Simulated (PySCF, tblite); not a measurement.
# C₂H₁₀GeN radical, a radical with neighbours: infrared bands, interaction energy and EPR parameters, part 2 of 3

tblite 0.8.0 and PySCF 2.14.0. Atoms count from 0, parts from 1. The steps go on from the part before.

## 6. g tensor and hyperfine couplings: PBE0/def2-TZVP-core+pcH-1

Job settings and geometry (Å):

```
{"job": {"kind": "epr", "basis": "pcH-1", "xc": "PBE0"}, "charge": 0, "multiplicity": 2, "parts": [{"atoms": "0-9", "charge": 0, "multiplicity": 2}, {"atoms": "10-13", "charge": 0, "multiplicity": 1}]}
C      0.769938     0.298413     0.162247
C     -0.033652    -0.862796    -0.384381
Ge    -2.012981    -0.417674    -0.280800
H      1.837044     0.068485     0.164662
H      0.615614     1.190369    -0.441983
H      0.465927     0.525702     1.182676
H      0.252873    -1.073731    -1.413875
H      0.144415    -1.763502     0.199949
H     -2.030235     1.125139    -0.704778
H     -2.236193    -0.186452     1.258093
N     -2.477847    -3.055838     0.349283
H     -3.433277    -3.336924     0.168783
H     -1.862201    -3.731160    -0.085814
H     -2.326130    -3.083198     1.349499
```

Method: UKS PBE0, def2-TZVP-core on Ge, pcH-1 on C H N, non-relativistic, mean-field spin-orbit, GIAO.

The program printed:

```text
UKS, coarse grid
  cycle   1  E = -2213.43269686  |g| = 1.33e+00
  cycle   2  E = -2213.38732269  |g| = 8.13e-01
  cycle   3  E = -2213.48931646  |g| = 3.71e-01
  cycle   4  E = -2213.52622260  |g| = 3.85e-02
  cycle   5  E = -2213.52687911  |g| = 1.30e-02
  cycle   6  E = -2213.52695044  |g| = 2.10e-03
  cycle   7  E = -2213.52695122  |g| = 1.02e-03
  cycle   8  E = -2213.52695254  |g| = 5.07e-04
UKS, final grid
  cycle   1  E = -2213.52694934  |g| = 3.63e-04
  cycle   2  E = -2213.52694929  |g| = 4.86e-04
  cycle   3  E = -2213.52694939  |g| = 2.53e-05
  cycle   4  E = -2213.52694940  |g| = 1.11e-05
E = -2213.52694940 Eh   <S^2> = 0.7522 (exact 0.7500)
g shifts (ppm)      1          2          3
  rmc          -158       -158       -158
  gc             11         15         18
  oz_so        -606       7297      10435
  total        -752       7154      10295
hyperfine (MHz)  atom isotope    a_iso     a_fc   dipolar eigenvalues
    0   13C      25.03      25.08     -1.60     -1.48      3.08
    1   13C      15.31      15.18     -4.95     -4.76      9.71
    2  73Ge    -306.11    -309.12    -57.54     27.31     30.23
    3    1H      31.45      31.47     -1.40     -0.79      2.18
    4    1H       4.27       4.27     -2.73     -0.60      3.33
    5    1H       2.85       2.87     -2.51     -0.90      3.41
    6    1H      -1.33      -1.34     -3.92     -1.88      5.80
    7    1H      -3.42      -3.46     -3.76     -0.72      4.48
    8    1H     163.27     163.14     -5.87      0.90      4.97
    9    1H      27.15      27.02     -6.63      0.19      6.44
   10   14N      38.10      38.12     -3.21     -3.10      6.31
   11    1H      -4.78      -4.78     -5.97     -2.19      8.16
   12    1H      -1.14      -1.14     -5.29     -1.89      7.18
   13    1H      -0.65      -0.67     -5.27     -1.47      6.74

== part 1 alone, relaxed ==
UKS, coarse grid
  cycle   1  E = -2156.95361701  |g| = 1.32e+00
  cycle   2  E = -2156.90960739  |g| = 7.89e-01
  cycle   3  E = -2156.99326343  |g| = 3.74e-01
  cycle   4  E = -2157.02782931  |g| = 4.25e-02
  cycle   5  E = -2157.02867793  |g| = 1.44e-02
  cycle   6  E = -2157.02876547  |g| = 1.37e-03
  cycle   7  E = -2157.02876666  |g| = 5.08e-04
UKS, final grid
  cycle   1  E = -2157.02879005  |g| = 2.91e-04
  cycle   2  E = -2157.02879006  |g| = 2.83e-04
  cycle   3  E = -2157.02879009  |g| = 5.24e-05
  cycle   4  E = -2157.02879009  |g| = 1.74e-05
E = -2157.02879009 Eh   <S^2> = 0.7518 (exact 0.7500)
g shifts (ppm)      1          2          3
  rmc          -141       -141       -141
  gc             -7         -3          1
  oz_so        -455      13268      14566
  total        -602      13124      14428
hyperfine (MHz)  atom isotope    a_iso     a_fc   dipolar eigenvalues
    0   13C      29.26      29.32     -2.47     -2.43      4.90
    1   13C      32.27      32.08     -8.14     -8.10     16.24
    2  73Ge    -228.27    -231.23    -63.35     31.26     32.09
    3    1H      44.73      44.75     -1.95     -0.82      2.77
    4    1H       4.20       4.22     -3.19     -0.93      4.12
    5    1H       4.03       4.05     -3.17     -0.94      4.11
    6    1H      -5.98      -6.01     -5.22     -1.65      6.86
    7    1H      -5.98      -6.01     -5.21     -1.65      6.86
    8    1H      69.63      69.47     -7.11      0.65      6.46
    9    1H      69.42      69.26     -7.12      0.66      6.46
```

Run time: 96 s. Hardware: 1 thread of Intel Xeon 6975P-C, shared host; peak memory 0.77 GiB.

In short: g(iso) 2.00788.

## 7. Interaction energy: PW6B95-D3(BJ)/def2-TZVP

The job, as its differences from that of step 6:

```diff
@@ -1,2 +1,2 @@
-{"job": {"kind": "epr", "basis": "pcH-1", "xc": "PBE0"}, "charge": 0, "multiplicity": 2, "parts": [{"atoms": "0-9", "charge": 0, "multiplicity": 2}, {"atoms": "10-13", "charge": 0, "multiplicity": 1}]}
+{"job": {"kind": "inter", "xc": "PW6B95", "basis": "def2-TZVP", "disp": "d3bj"}, "charge": 0, "multiplicity": 2, "parts": [{"atoms": "0-9", "charge": 0, "multiplicity": 2}, {"atoms": "10-13", "charge": 0, "multiplicity": 1}]}
 C      0.769938     0.298413     0.162247
```

With the program's defaults for keys left out, this is: PW6B95-D3(BJ)/def2-TZVP interaction energy, counterpoise and uncorrected, gas phase.

The program printed:

```text
part 1, own basis, geometry of the cluster
coarse grid: 35080 points
cycle   1  E = -2158.4427604625  dE = -6.116e-01  |g| = 4.606e-01  |ddm| = 1.583e+00
cycle   2  E = -2158.3979840110  dE =  4.478e-02  |g| = 5.797e-01  |ddm| = 6.122e-01
cycle   3  E = -2158.4978387508  dE = -9.985e-02  |g| = 4.479e-02  |ddm| = 3.659e-01
cycle   4  E = -2158.4988039896  dE = -9.652e-04  |g| = 2.041e-02  |ddm| = 5.233e-02
cycle   5  E = -2158.4990011686  dE = -1.972e-04  |g| = 2.883e-03  |ddm| = 1.958e-02
cycle   6  E = -2158.4990066369  dE = -5.468e-06  |g| = 7.625e-04  |ddm| = 4.207e-03
final grid: 73064 points
cycle   7  E = -2158.4989983499  dE = -3.488e-07  |g| = 6.756e-04  |ddm| = 2.977e-03
cycle   8  E = -2158.4989983382  dE =  1.166e-08  |g| = 7.944e-04  |ddm| = 1.043e-03
cycle   9  E = -2158.4989986045  dE = -2.663e-07  |g| = 6.725e-05  |ddm| = 5.097e-04
cycle  10  E = -2158.4989986077  dE = -3.123e-09  |g| = 2.503e-05  |ddm| = 9.201e-05
cycle  11  E = -2158.4989986087  dE = -1.042e-09  |g| = 1.297e-05  |ddm| = 8.035e-05
cycle  12  E = -2158.4989986088  dE = -1.019e-10  |g| = 3.587e-06  |ddm| = 1.429e-05
converged SCF energy = -2158.4989986088

part 2, own basis, geometry of the cluster
coarse grid: 12536 points
cycle   1  E = -56.6104660463  dE = -8.262e-02  |g| = 3.940e-01  |ddm| = 1.097e+00
cycle   2  E = -56.5879249006  dE =  2.254e-02  |g| = 5.194e-01  |ddm| = 4.994e-01
cycle   3  E = -56.6443239579  dE = -5.640e-02  |g| = 1.723e-02  |ddm| = 2.805e-01
cycle   4  E = -56.6443829032  dE = -5.895e-05  |g| = 3.228e-03  |ddm| = 1.282e-02
cycle   5  E = -56.6443848553  dE = -1.952e-06  |g| = 2.865e-04  |ddm| = 2.090e-03
final grid: 27112 points
cycle   6  E = -56.6443889504  dE =  9.458e-09  |g| = 4.414e-04  |ddm| = 4.286e-04
cycle   7  E = -56.6443889201  dE =  3.033e-08  |g| = 5.913e-04  |ddm| = 5.065e-04
cycle   8  E = -56.6443889891  dE = -6.905e-08  |g| = 2.993e-06  |ddm| = 2.901e-04
cycle   9  E = -56.6443889891  dE = -2.416e-12  |g| = 7.290e-07  |ddm| = 3.041e-06
converged SCF energy = -56.6443889891

part 1, own basis, relaxed alone
coarse grid: 35080 points
cycle   1  E = -2158.4463207534  dE = -6.028e-01  |g| = 4.582e-01  |ddm| = 1.593e+00
cycle   2  E = -2158.4042421981  dE =  4.208e-02  |g| = 5.729e-01  |ddm| = 6.091e-01
cycle   3  E = -2158.5000421203  dE = -9.580e-02  |g| = 4.382e-02  |ddm| = 3.580e-01
cycle   4  E = -2158.5009662516  dE = -9.241e-04  |g| = 2.005e-02  |ddm| = 5.209e-02
cycle   5  E = -2158.5011575594  dE = -1.913e-04  |g| = 2.858e-03  |ddm| = 1.989e-02
cycle   6  E = -2158.5011629158  dE = -5.356e-06  |g| = 7.341e-04  |ddm| = 4.254e-03
final grid: 73064 points
cycle   7  E = -2158.5012002113  dE = -3.206e-07  |g| = 6.140e-04  |ddm| = 2.568e-03
cycle   8  E = -2158.5012002080  dE =  3.296e-09  |g| = 7.174e-04  |ddm| = 9.258e-04
cycle   9  E = -2158.5012004220  dE = -2.140e-07  |g| = 6.156e-05  |ddm| = 4.581e-04
cycle  10  E = -2158.5012004248  dE = -2.855e-09  |g| = 2.489e-05  |ddm| = 9.049e-05
cycle  11  E = -2158.5012004258  dE = -1.007e-09  |g| = 1.169e-05  |ddm| = 7.792e-05
cycle  12  E = -2158.5012004259  dE = -8.322e-11  |g| = 3.402e-06  |ddm| = 1.265e-05
converged SCF energy = -2158.5012004259

part 2, own basis, relaxed alone
coarse grid: 12536 points
cycle   1  E = -56.6105782443  dE = -8.311e-02  |g| = 3.933e-01  |ddm| = 1.097e+00
cycle   2  E = -56.5880375726  dE =  2.254e-02  |g| = 5.189e-01  |ddm| = 4.999e-01
cycle   3  E = -56.6443721899  dE = -5.633e-02  |g| = 1.742e-02  |ddm| = 2.810e-01
cycle   4  E = -56.6444324899  dE = -6.030e-05  |g| = 3.220e-03  |ddm| = 1.284e-02
cycle   5  E = -56.6444344342  dE = -1.944e-06  |g| = 2.841e-04  |ddm| = 2.081e-03
final grid: 27112 points
cycle   6  E = -56.6444315294  dE =  5.378e-09  |g| = 4.659e-04  |ddm| = 6.385e-04
cycle   7  E = -56.6444314955  dE =  3.386e-08  |g| = 6.248e-04  |ddm| = 5.368e-04
cycle   8  E = -56.6444315727  dE = -7.717e-08  |g| = 3.569e-06  |ddm| = 3.073e-04
cycle   9  E = -56.6444315727  dE = -4.576e-12  |g| = 9.988e-07  |ddm| = 5.404e-06
converged SCF energy = -56.6444315727

cluster
final grid: 100168 points
cycle   1  E = -2215.1456649465  dE = -1.032e-02  |g| = 6.120e-02  |ddm| = 3.895e-01
cycle   2  E = -2215.1448293984  dE =  8.355e-04  |g| = 8.273e-02  |ddm| = 1.094e-01
cycle   3  E = -2215.1476258337  dE = -2.796e-03  |g| = 5.159e-03  |ddm| = 5.851e-02
cycle   4  E = -2215.1476572107  dE = -3.138e-05  |g| = 3.073e-03  |ddm| = 1.340e-02
cycle   5  E = -2215.1476664668  dE = -9.256e-06  |g| = 1.620e-03  |ddm| = 5.846e-03
cycle   6  E = -2215.1476682589  dE = -1.792e-06  |g| = 4.039e-04  |ddm| = 2.364e-03
cycle   7  E = -2215.1476685102  dE = -2.513e-07  |g| = 2.326e-04  |ddm| = 1.162e-03
cycle   8  E = -2215.1476685457  dE = -3.549e-08  |g| = 1.003e-04  |ddm| = 3.373e-04
cycle   9  E = -2215.1476685517  dE = -5.934e-09  |g| = 2.333e-05  |ddm| = 1.285e-04
cycle  10  E = -2215.1476685523  dE = -6.421e-10  |g| = 5.319e-06  |ddm| = 5.361e-05
converged SCF energy = -2215.1476685523

part 1 in the basis of the cluster
final grid: 100168 points
cycle   1  E = -2158.4991584578  dE = -1.616e-04  |g| = 7.989e-04  |ddm| = 7.887e-02
cycle   2  E = -2158.4991596396  dE = -1.182e-06  |g| = 3.712e-04  |ddm| = 6.787e-03
cycle   3  E = -2158.4991596735  dE = -3.390e-08  |g| = 2.597e-04  |ddm| = 7.672e-04
cycle   4  E = -2158.4991596860  dE = -1.254e-08  |g| = 1.484e-05  |ddm| = 3.399e-04
cycle   5  E = -2158.4991596862  dE = -1.169e-10  |g| = 1.239e-05  |ddm| = 3.579e-05
converged SCF energy = -2158.4991596862

part 2 in the basis of the cluster
final grid: 100168 points
cycle   1  E = -56.6454575887  dE = -1.069e-03  |g| = 6.668e-03  |ddm| = 2.937e-01
cycle   2  E = -56.6454694543  dE = -1.187e-05  |g| = 6.412e-03  |ddm| = 1.895e-02
cycle   3  E = -56.6454775454  dE = -8.091e-06  |g| = 1.377e-03  |ddm| = 5.255e-03
cycle   4  E = -56.6454779938  dE = -4.484e-07  |g| = 1.576e-04  |ddm| = 1.479e-03
cycle   5  E = -56.6454779995  dE = -5.706e-09  |g| = 1.029e-05  |ddm| = 1.472e-04
cycle   6  E = -56.6454779996  dE = -7.448e-11  |g| = 1.152e-06  |ddm| = 4.505e-05
converged SCF energy = -56.6454779996

Interaction energy (kcal/mol)
  counterpoise       -2.813
  uncorrected        -3.599
  dispersion part    -0.911
  deformation         1.408
  binding            -1.405

Decomposition of the uncorrected value (kcal/mol)
  electrostatic     -15.810
  Pauli              20.854
  orbital            -7.731
  dispersion         -0.911

Charge of each part in the cluster: -0.078 0.078
```

It took 64 s on 1 thread of Intel Xeon 6975P-C, shared host; peak memory 0.66 GiB.

In short: -2.81 kcal/mol with counterpoise, basis-set superposition error 0.79.

## 8. Interaction energy: B3LYP-D3(BJ)/cc-pVDZ

The job, as its differences from that of step 7:

```diff
@@ -1,2 +1,2 @@
-{"job": {"kind": "inter", "xc": "PW6B95", "basis": "def2-TZVP", "disp": "d3bj"}, "charge": 0, "multiplicity": 2, "parts": [{"atoms": "0-9", "charge": 0, "multiplicity": 2}, {"atoms": "10-13", "charge": 0, "multiplicity": 1}]}
+{"job": {"kind": "inter", "xc": "B3LYP", "basis": "cc-pVDZ", "disp": "d3bj"}, "charge": 0, "multiplicity": 2, "parts": [{"atoms": "0-9", "charge": 0, "multiplicity": 2}, {"atoms": "10-13", "charge": 0, "multiplicity": 1}]}
 C      0.769938     0.298413     0.162247
```

With the program's defaults for keys left out, this is: B3LYP-D3(BJ)/cc-pVDZ interaction energy, counterpoise and uncorrected, gas phase.

The program printed:

```text
part 1, own basis, geometry of the cluster
coarse grid: 35080 points
cycle   1  E = -2157.3473885288  dE = -5.993e-01  |g| = 2.706e-01  |ddm| = 3.838e+00
cycle   2  E = -2157.3006895998  dE =  4.670e-02  |g| = 3.869e-01  |ddm| = 1.260e+00
cycle   3  E = -2157.3890232144  dE = -8.833e-02  |g| = 3.322e-02  |ddm| = 7.452e-01
cycle   4  E = -2157.3895986813  dE = -5.755e-04  |g| = 1.419e-02  |ddm| = 8.138e-02
cycle   5  E = -2157.3897075567  dE = -1.089e-04  |g| = 3.562e-03  |ddm| = 3.446e-02
cycle   6  E = -2157.3897147048  dE = -7.148e-06  |g| = 6.600e-04  |ddm| = 7.774e-03
final grid: 73064 points
cycle   7  E = -2157.3897037060  dE = -1.390e-07  |g| = 6.121e-04  |ddm| = 3.777e-03
cycle   8  E = -2157.3897037244  dE = -1.845e-08  |g| = 6.098e-04  |ddm| = 3.295e-03
cycle   9  E = -2157.3897039286  dE = -2.042e-07  |g| = 5.548e-05  |ddm| = 1.478e-03
cycle  10  E = -2157.3897039305  dE = -1.963e-09  |g| = 1.422e-05  |ddm| = 1.455e-04
cycle  11  E = -2157.3897039308  dE = -2.328e-10  |g| = 8.165e-06  |ddm| = 6.909e-05
converged SCF energy = -2157.3897039308

part 2, own basis, geometry of the cluster
coarse grid: 2928 points
cycle   1  E = -56.5130843907  dE = -5.509e-02  |g| = 4.158e-01  |ddm| = 3.152e+00
cycle   2  E = -56.4869251297  dE =  2.616e-02  |g| = 5.415e-01  |ddm| = 1.259e+00
cycle   3  E = -56.5508389512  dE = -6.391e-02  |g| = 1.709e-02  |ddm| = 7.361e-01
cycle   4  E = -56.5509037724  dE = -6.482e-05  |g| = 2.054e-03  |ddm| = 2.563e-02
cycle   5  E = -56.5509046057  dE = -8.333e-07  |g| = 2.839e-04  |ddm| = 2.789e-03
final grid: 27112 points
cycle   6  E = -56.5533502070  dE = -3.844e-06  |g| = 4.059e-03  |ddm| = 1.542e-02
cycle   7  E = -56.5533474408  dE =  2.766e-06  |g| = 5.469e-03  |ddm| = 1.301e-02
cycle   8  E = -56.5533537158  dE = -6.275e-06  |g| = 3.368e-05  |ddm| = 7.480e-03
cycle   9  E = -56.5533537161  dE = -3.028e-10  |g| = 9.948e-06  |ddm| = 6.474e-05
converged SCF energy = -56.5533537161

part 1, own basis, relaxed alone
coarse grid: 35080 points
cycle   1  E = -2157.3506721377  dE = -5.907e-01  |g| = 2.672e-01  |ddm| = 3.850e+00
cycle   2  E = -2157.3071071451  dE =  4.356e-02  |g| = 3.782e-01  |ddm| = 1.229e+00
cycle   3  E = -2157.3909616310  dE = -8.385e-02  |g| = 3.292e-02  |ddm| = 7.241e-01
cycle   4  E = -2157.3915297930  dE = -5.682e-04  |g| = 1.372e-02  |ddm| = 7.917e-02
cycle   5  E = -2157.3916301804  dE = -1.004e-04  |g| = 3.558e-03  |ddm| = 3.303e-02
cycle   6  E = -2157.3916372910  dE = -7.111e-06  |g| = 6.272e-04  |ddm| = 7.759e-03
final grid: 73064 points
cycle   7  E = -2157.3916568495  dE = -1.428e-07  |g| = 5.780e-04  |ddm| = 3.912e-03
cycle   8  E = -2157.3916568736  dE = -2.409e-08  |g| = 5.642e-04  |ddm| = 3.255e-03
cycle   9  E = -2157.3916570468  dE = -1.733e-07  |g| = 5.321e-05  |ddm| = 1.434e-03
cycle  10  E = -2157.3916570486  dE = -1.790e-09  |g| = 1.404e-05  |ddm| = 1.402e-04
cycle  11  E = -2157.3916570489  dE = -2.397e-10  |g| = 7.294e-06  |ddm| = 6.819e-05
converged SCF energy = -2157.3916570489

part 2, own basis, relaxed alone
coarse grid: 2928 points
cycle   1  E = -56.5133190470  dE = -5.579e-02  |g| = 4.150e-01  |ddm| = 3.150e+00
cycle   2  E = -56.4870693321  dE =  2.625e-02  |g| = 5.413e-01  |ddm| = 1.258e+00
cycle   3  E = -56.5509833215  dE = -6.391e-02  |g| = 1.721e-02  |ddm| = 7.365e-01
cycle   4  E = -56.5510491154  dE = -6.579e-05  |g| = 2.049e-03  |ddm| = 2.589e-02
cycle   5  E = -56.5510499447  dE = -8.293e-07  |g| = 2.830e-04  |ddm| = 2.805e-03
final grid: 27112 points
cycle   6  E = -56.5535470700  dE = -3.780e-06  |g| = 4.076e-03  |ddm| = 1.514e-02
cycle   7  E = -56.5535442482  dE =  2.822e-06  |g| = 5.507e-03  |ddm| = 1.309e-02
cycle   8  E = -56.5535506141  dE = -6.366e-06  |g| = 3.140e-05  |ddm| = 7.532e-03
cycle   9  E = -56.5535506144  dE = -2.700e-10  |g| = 9.179e-06  |ddm| = 6.254e-05
converged SCF energy = -56.5535506144

cluster
final grid: 100168 points
cycle   1  E = -2213.9483683669  dE = -1.559e-02  |g| = 6.349e-02  |ddm| = 5.735e-01
cycle   2  E = -2213.9468208034  dE =  1.548e-03  |g| = 9.099e-02  |ddm| = 2.402e-01
cycle   3  E = -2213.9506280974  dE = -3.807e-03  |g| = 5.837e-03  |ddm| = 1.368e-01
cycle   4  E = -2213.9506576348  dE = -2.954e-05  |g| = 2.873e-03  |ddm| = 2.449e-02
cycle   5  E = -2213.9506673355  dE = -9.701e-06  |g| = 1.355e-03  |ddm| = 1.180e-02
cycle   6  E = -2213.9506687443  dE = -1.409e-06  |g| = 6.020e-04  |ddm| = 4.200e-03
cycle   7  E = -2213.9506690399  dE = -2.956e-07  |g| = 1.923e-04  |ddm| = 2.099e-03
cycle   8  E = -2213.9506690721  dE = -3.221e-08  |g| = 6.343e-05  |ddm| = 7.336e-04
cycle   9  E = -2213.9506690750  dE = -2.941e-09  |g| = 2.698e-05  |ddm| = 1.930e-04
cycle  10  E = -2213.9506690755  dE = -5.284e-10  |g| = 7.963e-06  |ddm| = 7.801e-05
converged SCF energy = -2213.9506690755

part 1 in the basis of the cluster
final grid: 100168 points
cycle   1  E = -2157.3898828688  dE = -1.854e-04  |g| = 5.794e-04  |ddm| = 6.078e-02
cycle   2  E = -2157.3898834440  dE = -5.752e-07  |g| = 1.535e-04  |ddm| = 3.425e-03
cycle   3  E = -2157.3898834427  dE =  1.292e-09  |g| = 1.874e-04  |ddm| = 6.694e-04
cycle   4  E = -2157.3898834627  dE = -2.000e-08  |g| = 2.070e-05  |ddm| = 3.491e-04
cycle   5  E = -2157.3898834630  dE = -2.519e-10  |g| = 7.102e-06  |ddm| = 4.876e-05
converged SCF energy = -2157.3898834630

part 2 in the basis of the cluster
final grid: 100168 points
cycle   1  E = -56.5590420147  dE = -5.687e-03  |g| = 2.517e-02  |ddm| = 5.062e-01
cycle   2  E = -56.5590038250  dE =  3.819e-05  |g| = 3.199e-02  |ddm| = 8.613e-02
cycle   3  E = -56.5592223084  dE = -2.185e-04  |g| = 2.068e-03  |ddm| = 4.657e-02
cycle   4  E = -56.5592234833  dE = -1.175e-06  |g| = 2.479e-04  |ddm| = 3.831e-03
cycle   5  E = -56.5592234981  dE = -1.481e-08  |g| = 1.726e-05  |ddm| = 4.065e-04
cycle   6  E = -56.5592234982  dE = -1.057e-10  |g| = 4.320e-06  |ddm| = 4.641e-05
converged SCF energy = -56.5592234982

Interaction energy (kcal/mol)
  counterpoise       -3.470
  uncorrected        -7.269
  dispersion part    -2.490
  deformation         1.347
  binding            -2.123

Decomposition of the uncorrected value (kcal/mol)
  electrostatic     -11.427
  Pauli              17.875
  orbital           -11.228
  dispersion         -2.490

Charge of each part in the cluster: -0.082 0.082
```

It took 21 s on 1 thread of Intel Xeon 6975P-C, shared host; peak memory 0.6 GiB.

In short: -3.47 kcal/mol with counterpoise, basis-set superposition error 3.80.

(Continued in part 3 of 3.)
